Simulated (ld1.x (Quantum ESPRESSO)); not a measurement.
**Pseudopotential generation for promethium: ultrasoft, LDA (PW92)**

Do these settings give a usable potential? It is generated, then checked for transferability, scattering, ghosts and hardness.

Method: ld1.x (Quantum ESPRESSO) 7.5, LDA (PW92), scalar-relativistic.

## (1) The design

The settings as typed:

```json
{"element": "promethium (Pm, Z = 61)", "type": "ultrasoft", "frozen core": "[Kr] 4d10", "valence charge": "15", "reference configuration": "4f5 5s2 5p6 5d0 6s2 6p0", "partial waves": "5s (bound): rcut 2.05, rcutus 2.45 bohr; 6s (bound): rcut 2.05, rcutus 2.45 bohr; 5p (bound): rcut 2.70, rcutus 3.30 bohr; 6p (bound, empty): rcut 2.70, rcutus 3.30 bohr; 5d (bound, empty): rcut 2.55, rcutus 2.95 bohr; 5d channel at 0.25 Ry: rcut 2.55, rcutus 2.95 bohr; 4f (bound): rcut 0.95, rcutus 1.10 bohr; 4f channel at 0.7 Ry: rcut 0.95, rcutus 1.10 bohr", "local potential": "all-electron potential smoothed inside 1.30 bohr (lloc = -2)", "core correction": "Bessel-smoothed model core inside 0.75 bohr", "augmentation charge": "PSQ, radius 0.90 bohr"}
```

The outer shells as boxes (Hund's rule for the drawing; the calculation is spin-unpolarised):

```
[Kr] core
4d [↑↓][↑↓][↑↓][↑↓][↑↓]
4f [↑ ][↑ ][↑ ][↑ ][↑ ][  ][  ]
5s [↑↓]
5p [↑↓][↑↓][↑↓]
5d [  ][  ][  ][  ][  ]
6s [↑↓]
6p [  ][  ][  ]
```

## (2) Generation

Input file Pm.in:

```
 &input
   title='Pm', zed=61., rel=1, dft='PW', iswitch=3,
   config='[Xe] 4f5 5d0 6s2 6p0',
   nld=4, rlderiv=3.60, eminld=-5.0, emaxld=5.0, deld=0.02
 /
 &inputp
   pseudotype=3, tm=.true., lloc=-2, rcloc=1.30,
   nlcc=.true., new_core_ps=.true., rcore=0.75,
   which_augfun='PSQ', rmatch_augfun=0.90,
   file_pseudopw='Pm.UPF', file_wfcaegen='ae.wfc', file_wfcncgen='nc.wfc', file_beta='beta', file_chi='chi', file_wfcusgen='us.wfc'
 /
8
5S  1  0   2.00   0.00  2.05  2.45  0.0
6S  2  0   2.00   0.00  2.05  2.45  0.0
5P  2  1   6.00   0.00  2.70  3.30  0.0
6P  3  1   0.00   0.00  2.70  3.30  0.0
5D  3  2   0.00   0.00  2.55  2.95  0.0
5D  3  2   0.00   0.25  2.55  2.95  0.0
4F  4  3   5.00   0.00  0.95  1.10  0.0
4F  4  3   0.00   0.70  0.95  1.10  0.0
 &test
   configts(1)='4f5 5s2 5p6 5d0 6s2 6p0'
 /
```

Launch:

```console
$ ld1.x < Pm.in > Pm.out
```

The output, Pm.out (without the banner and most projector matrices):

```text
     Program LD1 v.7.5
     --------------------------- All-electron run ----------------------------

     Pm
     scalar relativistic calculation

     atomic number is 61.00
     dft =PW   lsd =0 sic =0 latt =0  beta=0.20 tr2=1.0E-14
     Exchange-correlation= PW
                           (   1   4   0   0   0   0   0)
     mesh =1259 r(mesh) = 100.89962 a.u. xmin = -7.00 dx = 0.01250
     1 Ry =  13.60569312 eV, c = 137.03599908

     n l     nl                  e(Ry)          e(Ha)          e(eV)
     1 0     1S 1( 2.00)     -3305.9818     -1652.9909    -44980.1742
     2 0     2S 1( 2.00)      -537.5884      -268.7942     -7314.2626
     2 1     2P 1( 6.00)      -480.3005      -240.1503     -6534.8215
     3 0     3S 1( 2.00)      -117.1905       -58.5952     -1594.4576
     3 1     3P 1( 6.00)       -99.2018       -49.6009     -1349.7099
     4 0     4S 1( 2.00)       -23.2650       -11.6325      -316.5366
     4 1     4P 1( 6.00)       -17.3579        -8.6789      -236.1659
     3 2     3D 1(10.00)       -74.4882       -37.2441     -1013.4630
     5 0     5S 1( 2.00)        -3.0863        -1.5431       -41.9908
     5 1     5P 1( 6.00)        -1.6725        -0.8362       -22.7553
     4 2     4D 1(10.00)        -9.0138        -4.5069      -122.6390
     4 3     4F 1( 5.00)        -0.1724        -0.0862        -2.3452
     5 2     5D 1( 0.00)        -0.1432        -0.0716        -1.9480
     6 0     6S 1( 2.00)        -0.2703        -0.1352        -3.6781
     6 1     6P 1( 0.00)        -0.0931        -0.0465        -1.2661

     final scf error:  7.6E-15 reached in  28 iterations

     Etot =  -20027.031675 Ry,  -10013.515838 Ha, -272481.647137 eV

     Ekin =   21356.967900 Ry,   10678.483950 Ha,  290576.351282 eV
     Encl =  -48710.884856 Ry,  -24355.442428 Ha, -662745.351103 eV
     Eh   =    7769.987543 Ry,    3884.993771 Ha,  105716.066078 eV
     Exc  =    -443.102262 Ry,    -221.551131 Ha,   -6028.713394 eV

     normalization and overlap integrals

     s(1S/1S) =  1.000000  <r> =   0.0232  <r2> =    0.0007  r(max) =   0.0148
     s(2S/2S) =  1.000000  <r> =   0.0990  <r2> =    0.0116  r(max) =   0.0843
     s(2P/2P) =  1.000000  <r> =   0.0871  <r2> =    0.0093  r(max) =   0.0673
     s(3S/3S) =  1.000000  <r> =   0.2608  <r2> =    0.0777  r(max) =   0.2379
     s(3P/3P) =  1.000000  <r> =   0.2590  <r2> =    0.0777  r(max) =   0.2350
     s(4S/4S) =  1.000000  <r> =   0.5932  <r2> =    0.3972  r(max) =   0.5497
     s(4P/4P) =  1.000000  <r> =   0.6282  <r2> =    0.4489  r(max) =   0.5779
     s(3D/3D) =  1.000000  <r> =   0.2363  <r2> =    0.0657  r(max) =   0.1924
     s(5S/5S) =  1.000000  <r> =   1.4389  <r2> =    2.3320  r(max) =   1.2861
     s(5P/5P) =  1.000000  <r> =   1.6957  <r2> =    3.2751  r(max) =   1.4574
     s(4D/4D) =  1.000000  <r> =   0.6887  <r2> =    0.5507  r(max) =   0.6000
     s(4F/4F) =  1.000001  <r> =   1.0667  <r2> =    1.6213  r(max) =   0.6387
     s(5D/5D) =  1.000000  <r> =   3.2826  <r2> =   13.4367  r(max) =   2.2292
     s(6S/6S) =  1.000000  <r> =   4.3168  <r2> =   21.1722  r(max) =   3.6753
     s(6P/6P) =  1.000000  <r> =   5.9968  <r2> =   41.2479  r(max) =   5.0235

     ------------------------ End of All-electron run ------------------------

     --------------------- Generating US pseudopotential ---------------------

      Generating local potential from pseudized AE potential:
      Matching radius rcloc =   1.3000
      Enforcing V''(0)=0 (lloc=-2)

      Local pseudo, rcloc= 1.302 Estimated cut-off energy=    18.60 Ry

      Computing core charge for nlcc:

       r > 0.75 : true rho core
      Core charge pseudized with two Bessel functions
      Integrated core pseudo-charge :  26.55
      Wfc-us  5S rcutus= 2.433  Estimated cut-off energy=     9.44 Ry
      Wfc-us  6S rcutus= 2.433  Estimated cut-off energy=    19.14 Ry
      Wfc-us  5P rcutus= 3.284  Estimated cut-off energy=     8.18 Ry
      Wfc-us  6P rcutus= 3.284  Estimated cut-off energy=    15.38 Ry
      Wfc-us  5D rcutus= 2.972  Estimated cut-off energy=    12.83 Ry
      Wfc-us  5D rcutus= 2.972  Estimated cut-off energy=    14.44 Ry
      Wfc-us  4F rcutus= 1.093  Estimated cut-off energy=   130.71 Ry
      Wfc-us  4F rcutus= 1.093  Estimated cut-off energy=   135.66 Ry

     Q pseudized with Bessel functions
     Expected ecutrho=     718.2439 due to l1=  3   l2=  3

     ------------------- End of pseudopotential generation -------------------

     [... the all-electron block is printed once more ...]


     Computing logarithmic derivative in   3.60707
     Computing logarithmic derivative in   3.60707
     Computing the partial wave expansion
     R is outside the sphere for l=    0 j= 0.00
     R is outside the sphere for l=    0 j= 0.00
     R is outside the sphere for l=    1 j= 0.00
     R is outside the sphere for l=    1 j= 0.00
     R is outside the sphere for l=    2 j= 0.00
     R is outside the sphere for l=    2 j= 0.00
     R is outside the sphere for l=    3 j= 0.00
     R is outside the sphere for l=    3 j= 0.00

     ---------------------- Testing the pseudopotential ----------------------

     Pm
     scalar relativistic calculation

     atomic number is 61.00   valence charge is 15.00
     dft =PW   lsd =0 sic =0 latt =0  beta=0.20 tr2=1.0E-14
     mesh =1259 r(mesh) = 100.89962 xmin = -7.00 dx = 0.01250

     n l     nl             e AE (Ry)        e PS (Ry)    De AE-PS (Ry)
     4 3     4F   1( 5.00)       -0.17237       -0.17238        0.00001
     1 0     5S   1( 2.00)       -3.08627       -3.08626       -0.00001
     2 1     5P   1( 6.00)       -1.67248       -1.67248       -0.00001
     3 2     5D   1( 0.00)       -0.14317       -0.14316       -0.00001
     2 0     6S   1( 2.00)       -0.27034       -0.27033       -0.00001
     3 1     6P   1( 0.00)       -0.09306       -0.09306       -0.00000

     eps = 3.3E-15  iter = 12

     Etot =  -20027.031675 Ry,  -10013.515838 Ha, -272481.647137 eV
     Etotps =  -230.993000 Ry,    -115.496500 Ha,   -3142.819877 eV

     Ekin =      68.765408 Ry,      34.382704 Ha,     935.601038 eV
     Encl =    -322.519151 Ry,    -161.259575 Ha,   -4388.096591 eV
     Ehrt =     125.107522 Ry,      62.553761 Ha,    1702.174545 eV
     Ecxc =    -118.149859 Ry,     -59.074929 Ha,   -1607.510720 eV
     (Ecc =     -91.116632 Ry,     -45.558316 Ha,   -1239.704928 eV)
     Epseu=      15.803080 Ry,       7.901540 Ha,     215.011850 eV

     ---------------------- End of pseudopotential test ----------------------
```

Run time: 1.4 s. Hardware: 1 thread of Neoverse-V2, shared host. This counts the later configuration tests of the new file too.

All-electron and pseudo partial waves u(r) = r·R(r), from the program's wave files:

| r (bohr) | 6s AE | 6s PS | 6p AE | 6p PS |
| --- | --- | --- | --- | --- |
| 0.165 | 0.0937 | 0.1918 | 0.0678 | 0.0258 |
| 0.330 | -0.0555 | 0.3602 | -0.0328 | 0.0991 |
| 0.495 | -0.1516 | 0.4856 | -0.1079 | 0.2074 |
| 0.660 | -0.0256 | 0.5556 | -0.0478 | 0.3331 |
| 0.825 | 0.1339 | 0.5666 | 0.0525 | 0.4555 |
| 0.990 | 0.2310 | 0.5233 | 0.1332 | 0.5550 |
| 1.155 | 0.2523 | 0.4372 | 0.1771 | 0.6163 |
| 1.320 | 0.2151 | 0.3237 | 0.1865 | 0.6304 |
| 1.485 | 0.1412 | 0.1983 | 0.1695 | 0.5957 |
| 1.650 | 0.0492 | 0.0741 | 0.1345 | 0.5184 |
| 1.815 | -0.0479 | -0.0404 | 0.0885 | 0.4096 |
| 1.980 | -0.1417 | -0.1411 | 0.0369 | 0.2838 |
| 2.145 | -0.2275 | -0.2280 | -0.0167 | 0.1557 |
| 2.310 | -0.3026 | -0.3027 | -0.0696 | 0.0375 |
| 2.475 | -0.3664 | -0.3664 | -0.1204 | -0.0631 |
| 2.640 | -0.4188 | -0.4188 | -0.1679 | -0.1430 |
| 2.805 | -0.4606 | -0.4606 | -0.2117 | -0.2039 |
| 2.970 | -0.4928 | -0.4928 | -0.2515 | -0.2502 |
| 3.135 | -0.5162 | -0.5162 | -0.2872 | -0.2872 |
| 3.300 | -0.5320 | -0.5320 | -0.3189 | -0.3189 |
| 3.465 | -0.5411 | -0.5411 | -0.3466 | -0.3466 |
| 3.630 | -0.5446 | -0.5446 | -0.3707 | -0.3707 |
| 3.795 | -0.5432 | -0.5432 | -0.3911 | -0.3911 |
| 3.960 | -0.5377 | -0.5377 | -0.4082 | -0.4082 |
| 4.125 | -0.5288 | -0.5288 | -0.4221 | -0.4221 |
| 4.290 | -0.5171 | -0.5171 | -0.4332 | -0.4332 |

## (3) Transferability test

Input file Pm.test.in:

```
 &input
   title='Pm', zed=61., rel=1, dft='PW', iswitch=2,
   config='[Xe] 4f5 5d0 6s2 6p0'
 /
 &test
   file_pseudo='Pm.UPF', nconf=10,
   configts(1)='4f5 5s2 5p6 5d0 6s2 6p0',
   configts(2)='4f5 5s2 5p6 5d0 6s1 6p0',
   configts(3)='4f5 5s2 5p6 5d0 6s0 6p0',
   configts(4)='4f4 5s2 5p6 5d0 6s0 6p0',
   configts(5)='4f5 5s2 5p6 5d0.5 6s1.5 6p0',
   configts(6)='4f4 5s2 5p6 5d0 6s2 6p0',
   configts(7)='4f5 5s2 5p6 5d0 6s0 6p1',
   configts(8)='4f5 5s2 5p6 5d1 6s0 6p0',
   configts(9)='4f5 5s2 5p6 5d0 6s2 6p0', lsdts(9)=1,
   configts(10)='4f5 5s2 5p6 5d0 6s1 6p0', lsdts(10)=1
 /
```

Launch:

```console
$ ld1.x < Pm.test.in > Pm.test.out
```

Pm.test.out, the pseudopotential blocks:

```text
     ---------------------- Testing the pseudopotential ----------------------

     Pm
     scalar relativistic calculation

     atomic number is 61.00   valence charge is 15.00
     dft =PW   lsd =0 sic =0 latt =0  beta=0.20 tr2=1.0E-14
     mesh =1259 r(mesh) = 100.89962 xmin = -7.00 dx = 0.01250

     n l     nl             e AE (Ry)        e PS (Ry)    De AE-PS (Ry)
     4 3     4F   1( 5.00)       -0.17237       -0.17238        0.00001
     1 0     5S   1( 2.00)       -3.08627       -3.08626       -0.00001
     2 1     5P   1( 6.00)       -1.67248       -1.67248       -0.00001
     3 2     5D   1( 0.00)       -0.14317       -0.14316       -0.00001
     2 0     6S   1( 2.00)       -0.27034       -0.27033       -0.00001
     3 1     6P   1( 0.00)       -0.09306       -0.09306       -0.00000

     eps = 3.5E-15  iter = 12

     Etot =  -20027.031675 Ry,  -10013.515838 Ha, -272481.647137 eV
     Etotps =  -230.993000 Ry,    -115.496500 Ha,   -3142.819877 eV

     Ekin =      68.765408 Ry,      34.382704 Ha,     935.601038 eV
     Encl =    -322.519151 Ry,    -161.259575 Ha,   -4388.096591 eV
     Ehrt =     125.107521 Ry,      62.553761 Ha,    1702.174545 eV
     Ecxc =    -118.149859 Ry,     -59.074929 Ha,   -1607.510720 eV
     (Ecc =     -91.116632 Ry,     -45.558316 Ha,   -1239.704928 eV)
     Epseu=      15.803080 Ry,       7.901540 Ha,     215.011851 eV

     ---------------------- End of pseudopotential test ----------------------

     ---------------------- Testing the pseudopotential ----------------------

     Pm
     scalar relativistic calculation

     atomic number is 61.00   valence charge is 15.00
     dft =PW   lsd =0 sic =0 latt =0  beta=0.20 tr2=1.0E-14
     mesh =1259 r(mesh) = 100.89962 xmin = -7.00 dx = 0.01250

     n l     nl             e AE (Ry)        e PS (Ry)    De AE-PS (Ry)
     4 3     4F   1( 5.00)       -0.61925       -0.62654        0.00729  !
     1 0     5S   1( 2.00)       -3.53805       -3.54409        0.00604  !
     2 1     5P   1( 6.00)       -2.12259       -2.12780        0.00520  !
     3 2     5D   1( 0.00)       -0.55056       -0.55212        0.00156
     2 0     6S   1( 1.00)       -0.62951       -0.62993        0.00042
     3 1     6P   1( 0.00)       -0.39792       -0.39943        0.00151

     eps = 7.5E-15  iter = 11

     Etot =  -20026.585585 Ry,  -10013.292792 Ha, -272475.577768 eV
     Etotps =  -230.546634 Ry,    -115.273317 Ha,   -3136.746748 eV
     dEtot_ae =       0.446090 Ry
     dEtot_ps =       0.446367 Ry,   Delta E=      -0.000276 Ry

     Ekin =      68.277601 Ry,      34.138801 Ha,     928.964090 eV
     Encl =    -315.664145 Ry,    -157.832073 Ha,   -4294.829488 eV
     Ehrt =     118.559813 Ry,      59.279906 Ha,    1613.088430 eV
     Ecxc =    -117.851540 Ry,     -58.925770 Ha,   -1603.451883 eV
     (Ecc =     -91.116632 Ry,     -45.558316 Ha,   -1239.704928 eV)
     Epseu=      16.131637 Ry,       8.065819 Ha,     219.482104 eV

     ---------------------- End of pseudopotential test ----------------------

     ---------------------- Testing the pseudopotential ----------------------

     Pm
     scalar relativistic calculation

     atomic number is 61.00   valence charge is 15.00
     dft =PW   lsd =0 sic =0 latt =0  beta=0.20 tr2=1.0E-14
     mesh =1259 r(mesh) = 100.89962 xmin = -7.00 dx = 0.01250

     n l     nl             e AE (Ry)        e PS (Ry)    De AE-PS (Ry)
     4 3     4F   1( 5.00)       -1.13763       -1.17540        0.03777  !
     1 0     5S   1( 2.00)       -4.06258       -4.09250        0.02992  !
     2 1     5P   1( 6.00)       -2.64257       -2.66768        0.02511  !
     3 2     5D   1( 0.00)       -1.01088       -1.02180        0.01091  !
     2 0     6S   1( 0.00)       -0.99959       -1.00371        0.00413
     3 1     6P   1( 0.00)       -0.70479       -0.72070        0.01591  !

     eps = 9.1E-15  iter = 18

     Etot =  -20025.766883 Ry,  -10012.883442 Ha, -272464.438765 eV
     Etotps =  -229.725898 Ry,    -114.862949 Ha,   -3125.580066 eV
     dEtot_ae =       1.264792 Ry
     dEtot_ps =       1.267103 Ry,   Delta E=      -0.002311 Ry

     Ekin =      67.035445 Ry,      33.517723 Ha,     912.063694 eV
     Encl =    -307.303866 Ry,    -153.651933 Ha,   -4181.082098 eV
     Ehrt =     111.184360 Ry,      55.592180 Ha,    1512.740289 eV
     Ecxc =    -117.501859 Ry,     -58.750930 Ha,   -1598.694238 eV
     (Ecc =     -91.116632 Ry,     -45.558316 Ha,   -1239.704928 eV)
     Epseu=      16.860022 Ry,       8.430011 Ha,     229.392287 eV

     ---------------------- End of pseudopotential test ----------------------
```

7 tests gave no usable energy difference (4f4 5s2 5p6 5d0 6s0 6p0; 4f5 5s2 5p6 5d0.5 6s1.5 6p0; 4f4 5s2 5p6 5d0 6s2 6p0; 4f5 5s2 5p6 5d0 6s0 6p1; others); the test run stopped with "negative rho".

Energies count from the reference configuration 4f5 5s2 5p6 5d0 6s2 6p0; the error is all-electron less pseudo.

| valence configuration | charge | ΔE all-electron (eV) | error AE − PS (meV) |
| --- | --- | --- | --- |
| 4f5 5s2 5p6 5d0 6s1 6p0 | +1 | 6.069 | -3.8 |
| 4f5 5s2 5p6 5d0 6s0 6p0 | +2 | 17.208 | -31 |

## (4) Logarithmic derivatives

Taken from the files of the generation run. The phase is arctan(r·u′/u) with u = r·R, unwrapped, with energies in Ry. A pole is an energy at which the radial function vanishes at the test radius. The pseudo phase is shifted by a multiple of π to meet the all-electron one at the reference energy. Levels narrower than the energy grid can be missing from the poles. Left out: p, where the overlap operator is not positive , so their phases aren't trusted. The last column is the largest difference on the grid between −1 and +1 Ry.

```tsv
channel	radius (bohr)	reference (Ry)	poles AE	poles PS	window around the reference with phases within 0.05 rad (Ry)	largest difference near zero (rad)
s	3.61	-0.27	-3.07, 1.12	-3.07, 1.13	below 3.1	0.000
d	3.61	-0.14	0.27, 3.69	0.27, 3.42	below 1.6	0.001
f	3.61	-0.17	-0.15, 2.30	-0.15, 2.30	the whole range	0.000
```

Phases (rad) along the scan:

```
E (Ry)    d AE    d PS    s AE    s PS
 -5.00   1.445   1.445   1.437   1.437
 -4.48   1.438   1.438   1.428   1.428
 -3.96   1.429   1.429   1.416   1.416
 -3.44   1.418   1.418   1.397   1.397
 -2.92   1.404   1.404  -1.732  -1.732
 -2.40   1.386   1.386  -1.772  -1.772
 -1.88   1.359   1.359  -1.812  -1.812
 -1.36   1.313   1.313  -1.880  -1.880
 -0.84   1.211   1.211  -2.045  -2.044
 -0.32   0.539   0.539  -2.856  -2.856
  0.20  -1.526  -1.526  -4.347  -4.347
  0.72  -1.761  -1.761  -4.625  -4.625
  1.24  -2.034  -2.038  -4.732  -4.731
  1.76  -3.405  -3.473  -4.808  -4.806
  2.28  -4.401  -4.427  -4.896  -4.892
  2.80  -4.590  -4.611  -5.076  -5.060
  3.32  -4.673  -4.699  -5.962  -5.801
  3.84  -4.727  -4.771  -7.410  -7.346
  4.36  -4.775  -4.878  -7.664  -7.641
  4.88  -4.834  -5.408  -7.754  -7.740
```

## (5) Plane-wave convergence, by spherical Bessel functions

A separate test, outside the generator: the pseudo-atom's Hamiltonian at the reference potential is diagonalised in spherical Bessel functions j_l(qr) that vanish at 20 bohr, with q² up to the cutoff.

No cutoffs are read. The overlap operator is not positive in p (lowest eigenvalue -0.641), so the test is not defined there. The ghost test is not conclusive.

## (6) Results

| quantity | value |
| --- | --- |
| cutoffs | not determined |
| bound ghosts | not determined |
| largest test error (AE − PS) | -31 meV, for 4f5 5s2 5p6 5d0 6s0 6p0 (7 tests unsolved) |
| largest phase difference near zero energy, channels read | 0.001 rad |
| lowest eigenvalue of the overlap (Bessel basis) | -0.641 (p) |
| density cutoff estimated by the generator | 718 Ry |

What this shows: The overlap operator is not positive definite in p, so a plane-wave run would break down once the basis is large enough. By total energies transferability is fair where solved: the largest error is 31 meV on 17.2 eV, for 4f5 5s2 5p6 5d0 6s0 6p0. The test run broke off, so later configurations gave nothing; the verdict rests on few tests. No cutoffs are read. Ghosts could not be judged. Near zero energy the phases of the channels with partial waves that could be evaluated agree within 0.001 rad.
